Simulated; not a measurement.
# SiGeC2: what a guessed cell relaxes into, part 3 of 4

The task: take a trial cell of SiGeC2 to zero force and stress.

DFT PBE, scalar-relativistic, plane waves, PAW. Earlier steps stand in the parts before.

## (4) Final relaxation

The end of the coarse run is made exact in the group found at a tolerance of 0.06 Å and reduced to its primitive cell.

The input, input.yaml:

```yaml
crystal:
  lattice:
    - [1.5896577627, 0.9177893372, 5.1902523291]
    - [-1.5896577627, 0.9177893372, 5.1902523291]
    - [0.0, -1.8355786744, 5.1902523291]
  atoms:
    - { symbol: Si, position: [0.5004073278, 0.5004073278, 0.5004073278] }
    - { symbol: Ge, position: [0.9995796831, 0.9995796831, 0.9995796831] }
    - { symbol: C, position: [0.6214696351, 0.6214696351, 0.6214696351] }
    - { symbol: C, position: [0.1285433539, 0.1285433539, 0.1285433539] }
basis:
  ecutwfc: 420
kpoints:
  mp_grid: { grid: [12, 12, 12] }
hamiltonian:
  xc: pbe
scf:
  occupations: { method: gaussian, width: 0.02 }
output:
  forces: true
  stress: true
  eigenvalues: true
  write_density: true
  write_potential: true
  elf: true
  volumetric_format: npy
relax:
  adjacent_minimum: "off"
  f_tol: 0.01
  max_steps: 80
  cell: { stress_tol: 0.05 }
```

On the command line:

```bash
$ dft run input.yaml --threads 1 --pin off --max-ram 2560MiB --backend cpu --events-out ev --progress --plain --runs-dir out
```

The log of the run:

```text
Warning: RAYON_NUM_THREADS=1 ignored (pool sized by the plan → 1); use --threads N
basis.fft_grid_basis auto: the FFT boxes are laid along the combinations [[1, -1, 0], [0, 1, 0], [0, -1, 1]] of the cell's own vectors, 3.179, 5.505 and 3.179 Å long. The dense box has 24×40×24 points. Along the cell's own vectors, as sized, it would have 40×40×40, 2.78 times as many. Of the 6 symmetry operations that the crystal satisfies within crystal.symmetry.tolerance (time reversal apart; of a slab, those that keep its plane) the dense box along the cell's own vectors carries 6, and the one as laid loses 4 of those. basis.fft_grid_basis: typed keeps the cell's own vectors: state it where this run's energies or levels are differenced outside the engine with another run's, or held beside a run that keeps those vectors. Those combinations have planes normal to reciprocal vector 3, as the cell's own vectors have. Each planar average written beside output.write_density, output.write_potential has a row for each plane of the box: 24. The volumetric files lie along those combinations, not along the cell's own vectors: a cube or XSF file states them, and fields.json those of NumPy files.
Engine: dft, x86_64-unknown-linux-gnu
Pseudopotentials: kind: paw
Pseudopotential: Si, paw, valence charge 4, recommended cutoff 420 eV (normal), Si.paw
Pseudopotential: Ge, paw, valence charge 14, recommended cutoff 420 eV (normal), Ge.paw
Pseudopotential: C, paw, valence charge 4, recommended cutoff 420 eV (normal), C.paw
Functional definition: PBE
  parameter kappa = 0.804
  parameter beta = 0.06672455060314922
  exchange = pbe_x(kappa = kappa, mu = beta*pi^2/3)
  correlation = pbe_c(beta = beta)
Crystal: 4 atoms, lattice volume = 45.435 Å³
Basis set: ecut = 420 eV, 893 PW (Γ), FFT grids on a1−a2, a2, −a2+a3, exchange–correlation on 48×80×48 points (8 copies of the dense FFT grid, shifted against one another)
Bands: 17, of which v1, the nominal top of the filled ones, is band 13 counted from 1 (12 counted from 0)
Symmetry: 6 space group operations
Space group: R3m (ITA 160), of the structure as read, at distance tolerance 3.6e-5 Å
k-points: 189 of 1728 (time reversal used)
Non-local potential: Si, projectors of the file, l = 0: 2, l = 1: 2, l = 2: 2
Non-local potential: Ge, projectors of the file, l = 0: 2, l = 1: 2, l = 2: 3, l = 3: 1
Non-local potential: C, projectors of the file, l = 0: 2, l = 1: 2, l = 2: 1
PAW form: soft (Blöchl's): semilocal exchange-correlation on the pseudo side does not see the compensation charge
PAW one-centre angular grid: Si, 110 points (default); XC on 64 Gauss nodes
PAW one-centre angular grid: Ge, 590 points (default); XC on 64 Gauss nodes
PAW one-centre angular grid: C, 110 points (default); XC on 64 Gauss nodes
Initial density: superposition of atomic densities (neutral atoms: chi_scale 0, normalization atom), corrected by the library's trained network
Initial wavefunctions: pseudopotential atomic-orbital guess
Functional: x = pbe(κ = 0.804, μ = 0.2195149727645171), c = pbe(β = 0.06672455060314922)
SCF iter   1: F=—  HF=-5432.141605 eV  |F-HF|=—  |Δ(HF+E_count)|=         —  Δρ=3.67e-3  dr2=1.23e-2  ethr=1.77e-3  ⟨swp⟩=5.8  Hψ=17876  notcnv=0
preconditioner: auto → none  [insulator: Δε(μ)=1.464 eV  Ē_g=18.399 eV  σ=0.020 eV  W_gap=1.00  n_scr=16 (ndim 8)  ℏωp=28.1 eV  f_vac=0.000  D(μ)=0.00/eV (n_scr^D=0)  ε∞_Penn≈3.3]
SCF iter   2: F=—  HF=-5432.139056 eV  |F-HF|=—  |Δ(HF+E_count)|=   2.55e-3  Δρ=2.66e-3  dr2=3.69e-3  ethr=4.75e-5  ⟨swp⟩=4.0  Hψ=8376  notcnv=0
SCF iter   3: F=—  HF=-5432.138039 eV  |F-HF|=—  |Δ(HF+E_count)|=   1.02e-3  Δρ=8.03e-4  dr2=1.28e-4  ethr=1.42e-5  ⟨swp⟩=2.3  Hψ=5445  notcnv=0
SCF iter   4: F=—  HF=-5432.138099 eV  |F-HF|=—  |Δ(HF+E_count)|=   6.01e-5  Δρ=2.71e-4  dr2=4.19e-5  ethr=4.92e-7  ⟨swp⟩=2.0  Hψ=5670  notcnv=0
SCF iter   5: F=—  HF=-5432.138064 eV  |F-HF|=—  |Δ(HF+E_count)|=   3.56e-5  Δρ=8.82e-5  dr2=1.89e-6  ethr=1.61e-7  ⟨swp⟩=3.0  Hψ=5655  notcnv=0
SCF iter   6: F=—  HF=-5432.138065 eV  |F-HF|=—  |Δ(HF+E_count)|=   1.40e-6  Δρ=2.89e-5  dr2=5.29e-7  ethr=7.26e-9  ⟨swp⟩=2.0  Hψ=5670  notcnv=0
SCF iter   7: F=-5432.138065 eV  HF=-5432.138065 eV  |F-HF|=2.93e-10  |Δ(HF+E_count)|=   5.44e-8  Δρ=9.25e-6  dr2=2.54e-8  ethr=3.85e-10  ⟨swp⟩=6.4  Hψ=20736  notcnv=0
the search or the solves at the SCF's close seem to have found levels that the self-consistency loop had missed (the run counts 2). By its estimate they hold under 1e-12 electrons; where the run keeps them, the occupations were computed again with them
SCF 1 converged in 7 iterations: F = -5432.138065 eV  dr2 = 2.54e-8
relax step   1: F+E_penalty+E_count = -5432.13806501 eV  Δ(F+E_penalty+E_count) = +0.000e0 eV  max|allowed force component| = 1.285e-2 eV/Å  Δτ_max = 0.0000 Å  P = -0.216 GPa  Ω = 45.435 Å³  (7 SCF iters, dr2 threshold 1.00e-7 eV, accepted)
Crystal: 4 atoms, lattice volume = 45.403 Å³
Initial density: handed on by an earlier stage of this run
Initial wavefunctions: those handed on with the density
iter 1 solved again at ethr=8.64e-8 eV; its pass at ethr=3.10e-3 eV (dr2=2.25e-5 eV) is discarded
SCF iter   1: F=—  HF=-5432.138205 eV  |F-HF|=—  |Δ(HF+E_count)|=         —  Δρ=2.54e-4  dr2=2.46e-5  ethr=8.64e-8  ⟨swp⟩=2.0  Hψ=18687  notcnv=0
preconditioner: auto → none  [insulator: Δε(μ)=1.451 eV  Ē_g=18.375 eV  σ=0.020 eV  W_gap=1.00  n_scr=16 (ndim 8)  ℏωp=28.1 eV  f_vac=0.000  D(μ)=0.00/eV (n_scr^D=0)  ε∞_Penn≈3.3]
SCF iter   2: F=—  HF=-5432.138172 eV  |F-HF|=—  |Δ(HF+E_count)|=   3.36e-5  Δρ=1.00e-4  dr2=2.66e-6  ethr=8.64e-8  ⟨swp⟩=2.0  Hψ=4638  notcnv=0
SCF iter   3: F=—  HF=-5432.138171 eV  |F-HF|=—  |Δ(HF+E_count)|=   4.93e-7  Δρ=4.42e-5  dr2=4.28e-7  ethr=1.02e-8  ⟨swp⟩=2.0  Hψ=4480  notcnv=0
SCF iter   4: F=-5432.138171 eV  HF=-5432.138171 eV  |F-HF|=4.69e-8  |Δ(HF+E_count)|=   4.05e-9  Δρ=1.11e-5  dr2=6.70e-8  ethr=1.10e-9  ⟨swp⟩=9.0  Hψ=21566  notcnv=0
SCF 2 converged in 4 iterations: F = -5432.138171 eV  dr2 = 6.70e-8
relax step   2: F+E_penalty+E_count = -5432.13817108 eV  Δ(F+E_penalty+E_count) = -1.061e-4 eV  max|allowed force component| = 1.288e-2 eV/Å  Δτ_max = 0.0009 Å  P = -0.083 GPa  Ω = 45.403 Å³  energy of the carried Pulay correction = +5.308e-5 eV  (4 SCF iters, dr2 threshold 2.85e-7 eV, accepted)
Crystal: 4 atoms, lattice volume = 45.392 Å³
iter 1 solved again at ethr=1.13e-8 eV; its pass at ethr=3.10e-3 eV (dr2=2.94e-6 eV) is discarded
SCF iter   1: F=—  HF=-5432.138236 eV  |F-HF|=—  |Δ(HF+E_count)|=         —  Δρ=8.10e-5  dr2=3.17e-6  ethr=1.13e-8  ⟨swp⟩=2.0  Hψ=18685  notcnv=0
preconditioner: auto → none  [insulator: Δε(μ)=1.451 eV  Ē_g=18.376 eV  σ=0.020 eV  W_gap=1.00  n_scr=16 (ndim 8)  ℏωp=28.1 eV  f_vac=0.000  D(μ)=0.00/eV (n_scr^D=0)  ε∞_Penn≈3.3]
SCF iter   2: F=—  HF=-5432.138208 eV  |F-HF|=—  |Δ(HF+E_count)|=   2.80e-5  Δρ=3.27e-5  dr2=4.41e-7  ethr=1.13e-8  ⟨swp⟩=2.0  Hψ=4632  notcnv=0
SCF iter   3: F=-5432.138208 eV  HF=-5432.138208 eV  |F-HF|=4.10e-8  |Δ(HF+E_count)|=   8.29e-8  Δρ=1.48e-5  dr2=8.13e-8  ethr=3.74e-10  ⟨swp⟩=9.4  Hψ=21864  notcnv=0
SCF 3 converged in 3 iterations: F = -5432.138208 eV  dr2 = 8.13e-8
relax step   3: F+E_penalty+E_count = -5432.13820832 eV  Δ(F+E_penalty+E_count) = -3.724e-5 eV  max|allowed force component| = 3.258e-3 eV/Å  Δτ_max = 0.0004 Å  P = -0.038 GPa  Ω = 45.392 Å³  energy of the carried Pulay correction = +7.177e-5 eV  (3 SCF iters, dr2 threshold 9.73e-8 eV, accepted)
Initial wavefunctions: pseudopotential atomic-orbital guess (no wavefunctions were taken with the density)
iter 1 solved again at ethr=2.56e-7 eV; its pass at ethr=3.10e-3 eV (dr2=6.67e-5 eV) is discarded
SCF iter   1: F=—  HF=-5432.138169 eV  |F-HF|=—  |Δ(HF+E_count)|=         —  Δρ=1.52e-5  dr2=8.34e-8  ethr=2.56e-7  ⟨swp⟩=2.1  Hψ=24819  notcnv=0
preconditioner: auto → none  [insulator: Δε(μ)=1.450 eV  Ē_g=18.376 eV  σ=0.020 eV  W_gap=1.00  n_scr=16 (ndim 8)  ℏωp=28.1 eV  f_vac=0.000  D(μ)=0.00/eV (n_scr^D=0)  ε∞_Penn≈3.3]
SCF iter   2: F=—  HF=-5432.138142 eV  |F-HF|=—  |Δ(HF+E_count)|=   2.72e-5  Δρ=8.24e-6  dr2=3.34e-8  ethr=3.21e-10  ⟨swp⟩=2.4  Hψ=5778  notcnv=0
SCF iter   3: F=—  HF=-5432.138142 eV  |F-HF|=—  |Δ(HF+E_count)|=   4.55e-9  Δρ=4.47e-6  dr2=4.74e-9  ethr=1.28e-10  ⟨swp⟩=2.1  Hψ=4195  notcnv=0
SCF iter   4: F=—  HF=-5432.138142 eV  |F-HF|=—  |Δ(HF+E_count)|=  9.04e-10  Δρ=1.60e-6  dr2=5.60e-10  ethr=1.82e-11  ⟨swp⟩=2.6  Hψ=4515  notcnv=0
SCF iter   5: F=-5432.138142 eV  HF=-5432.138142 eV  |F-HF|=6.37e-12  |Δ(HF+E_count)|=  2.05e-10  Δρ=3.55e-7  dr2=3.48e-11  ethr=1.00e-12  ⟨swp⟩=4.5  Hψ=16094  notcnv=0
SCF 4 converged in 5 iterations: F = -5432.138142 eV  dr2 = 3.48e-11
relax step   4: F+E_penalty+E_count = -5432.13814227 eV  Δ(F+E_penalty+E_count) = +6.605e-5 eV  max|allowed force component| = 3.419e-3 eV/Å  Δτ_max = 0.0000 Å  P = -0.040 GPa  Ω = 45.392 Å³  stress off target by 4.11e-2 GPa  SCF on the basis re-selected at this cell (its energy is not comparable with the rows above)  (5 SCF iters)
basis re-selected at this cell: Δ(F+E_penalty+E_count) = +6.605e-5 eV, ΔP = -0.002 GPa vs the last step (what re-selecting the basis moved, of the pressure what is left beyond the Pulay correction that the steps carried, after the strain that the cell walked since its last selection, with what the two solves' SCF thresholds leave and, on support functions, any second-order correction that the steps lacked; it is no measure of the basis error at this ecutwfc). This SCF's stress stands 4.11e-2 GPa from its target on what of the cell is left free (relax.cell.stress_tol is 5.00e-2 GPa) and its largest allowed force component is 3.42e-3 eV/Å (relax.f_tol is 1.00e-2 eV/Å): within both
SCF converged after 5 iterations
Free energy (F): -5432.138142 eV
Harris-Foulkes:  -5432.138142 eV  (|F-HF|=6.37e-12)
Internal energy: -5432.138142 eV  (E = F + TS)
E sigma→0 (E₀):  -5432.138142 eV
Fermi energy:    10.975936 eV
--- Per-component energies (eV) ---
  E_band       = -70.693095
  E_kinetic    = 335.123805
  E_local      = -2742.747982  (includes V_loc(G=0)·N_el)
  E_nonlocal   = 499.734893
  E_hartree    = 1201.729858
  E_xc         = -228.806625
  E_vxc        = -233.320069  (∫ρ·V_xc dr)
  E_paw        = -2733.511045  (= ΣΔE_a)
  E_vpaw       = -332.943536  (= ΣTr[D̂ρ^β])
  E_aug_tail   = 0.000140  (compensation charges beyond the density's cutoff)
  E_ewald      = -1763.661185
  E_smearing   = -0.000000  (= −TS)
  E_closure    = -0.000000  (closes the sum)
  Σ components = -5432.138142   (vs F -5432.138142, Δ=0.00e0)
--- Forces (eV/Å), atoms counted from 1 ---
  atom   1  Si     0.00000000     0.00000000    -0.00341823
  atom   2  Ge    -0.00000000     0.00000000    -0.00244379
  atom   3  C     -0.00000000    -0.00000000     0.00282790
  atom   4  C     -0.00000000    -0.00000000     0.00303624
  max |Σ_I F_I| component: 2.12e-6 eV/Å
--- Stress (GPa, compression-positive) ---
       -0.041147       0.000000       0.000000
        0.000000      -0.041147       0.000000
        0.000000       0.000000      -0.036941
  P = ⅓ Tr σ = -0.0397 GPa (-0.397 kbar)
--- Band table (eV; the first three rows and the last of 189) ---
  k-point 0: bands = ["-13.7584", "-13.7396", "-13.7396", "-13.6596", "-13.6596", "-5.2039", "-1.7425", "1.5539", "8.8935", "8.8935", "10.1208", "10.2508", "10.2508", "14.2809", "14.8491", "16.7343", "16.7343"]
  k-point 1: bands = ["-13.7573", "-13.7393", "-13.7356", "-13.6616", "-13.6594", "-5.0839", "-1.6603", "1.6739", "8.2585", "8.7632", "9.6080", "10.0273", "10.0344", "14.7047", "15.1843", "16.4446", "16.8400"]
  k-point 2: bands = ["-13.7587", "-13.7342", "-13.7251", "-13.6670", "-13.6585", "-4.7261", "-1.4196", "2.0151", "6.8822", "8.2507", "8.4477", "9.5127", "9.6615", "14.9068", "15.5402", "15.9868", "17.1465"]
  k-point 188: bands = ["-13.7575", "-13.7396", "-13.7396", "-13.6595", "-13.6595", "-4.2503", "-3.8272", "5.4641", "5.9987", "9.1846", "9.1846", "9.7653", "9.7653", "14.9266", "15.0111", "17.2659", "17.2659"]
--- Relaxed structure (3 steps of the walk, 3 accepted, 1 SCFs on fresh bases) ---
  F+E_penalty+E_count = -5432.13814227 eV   max|allowed force component| = 3.419e-3 eV/Å   (the final SCF, on the basis selected at the relaxed cell)
  cell:  # Å, volume = 45.3924 Å³
    - [1.5886607156525168, 0.917213691832964, 5.19194523214338]
    - [-1.5886607156525168, 0.917213691832964, 5.19194523214338]
    - [-1.1564585613004008e-19, -1.834427383665928, 5.19194523214338]
  atoms:
    - { symbol: Si, position: [0.5004208784448615, 0.5004208784448615, 0.5004208784448615] }
    - { symbol: Ge, position: [0.999629220881132, 0.999629220881132, 0.999629220881132] }
    - { symbol: C, position: [0.6214417670408604, 0.6214417670408604, 0.6214417670408604] }
    - { symbol: C, position: [0.12850813353314577, 0.12850813353314577, 0.12850813353314577] }
```

It took 2.4 min on 1 thread of Intel Xeon at 2.50GHz (Skylake/Cascade Lake), shared host; peak memory 0.5 GiB.

Relaxation path:

| step | energy from step 1 (eV/cell) | largest force component (eV/Å) | pressure (GPa) | volume (Å³) |
| --- | --- | --- | --- | --- |
| 1 | 0.0000 | 0.0128 | -0.22 | 45.43 |
| 2 | -0.0001 | 0.0129 | -0.08 | 45.40 |
| 3 | -0.0001 | 0.0033 | -0.04 | 45.39 |
| 4 | -0.0001 | 0.0034 | -0.04 | 45.39 |

Step 1 is the start. Step 4 repeats the geometry before it on a plane-wave basis chosen anew for that cell, so its energy need not be comparable with the rows above.

Lengths and angles in the start's conventional setting:

|  | before | after | change |
| --- | --- | --- | --- |
| a (Å) | 3.179 | 3.177 | -0.1 % |
| b (Å) | 3.179 | 3.177 | -0.1 % |
| c (Å) | 15.571 | 15.576 | 0.0 % |
| volume (Å³/atom) | 11.36 | 11.35 | -0.1 % |
| shortest distance (Å) | 1.885 | 1.885 | 0.0 % |
| space group (0.01 Å) | R3m | R3m | same |

The run keeps the 6 symmetry operations of the start, so it could not have lowered the symmetry.

The maps below are laid out on this run's own conventional cell (a, b, c = 3.177, 3.177, 15.576 Å).

Density in a lattice plane of the grid's cell (edges 3.18 and 15.58 Å, at 0.000 of the third edge), which holds Si and Ge and C.

Ten even steps from '0' (0.04 e/Å³) to '9' (56.78 e/Å³):
```
000000
000000
000000
000000
000000
000000
000000
000000
000000
000000
000000
000000
000000
000000
000000
000000
000000
000000
000000
900000
```
Columns run along the first of these edges and rows up along the second, over one cell in 6 and 20 even steps from the bottom left corner. Atoms in the plane (fractional): Si at (0.00, 0.50), Ge at (0.00, 1.00), C at (0.00, 0.62), C at (0.00, 0.13).

ELF in the same plane.

Ten even steps from ' ' (0.01) to '@' (0.92):
```
::--******--
    ::--::  
  ..++##++..
  ::%%@@%%::
    --++--  
--::::::::::
++%%**--**%%
==##++..++##
@@##::  ::##
++--%%**%%--
::**##**##**
    ::--::  
  ..--==--..
  ::**%%**::
    --**--  
==----------
--%%%%==%%%%
**##++..++##
====::  ::==
::..==++==..
```
Columns run along the first of these edges and rows up along the second, over one cell in 6 and 20 even steps from the bottom left corner. Atoms in the plane (fractional): Si at (0.00, 0.50), Ge at (0.00, 1.00), C at (0.00, 0.62), C at (0.00, 0.13).

Both are smooth fields of the valence electrons: close to the nuclei they are not physical.

The highest ELF values outside the cores: 0.93 on the C–Si line, 0.9 Å from C; 0.87 on the C–Ge line, 0.8 Å from C.

(Part 3 of 4 ends here.)
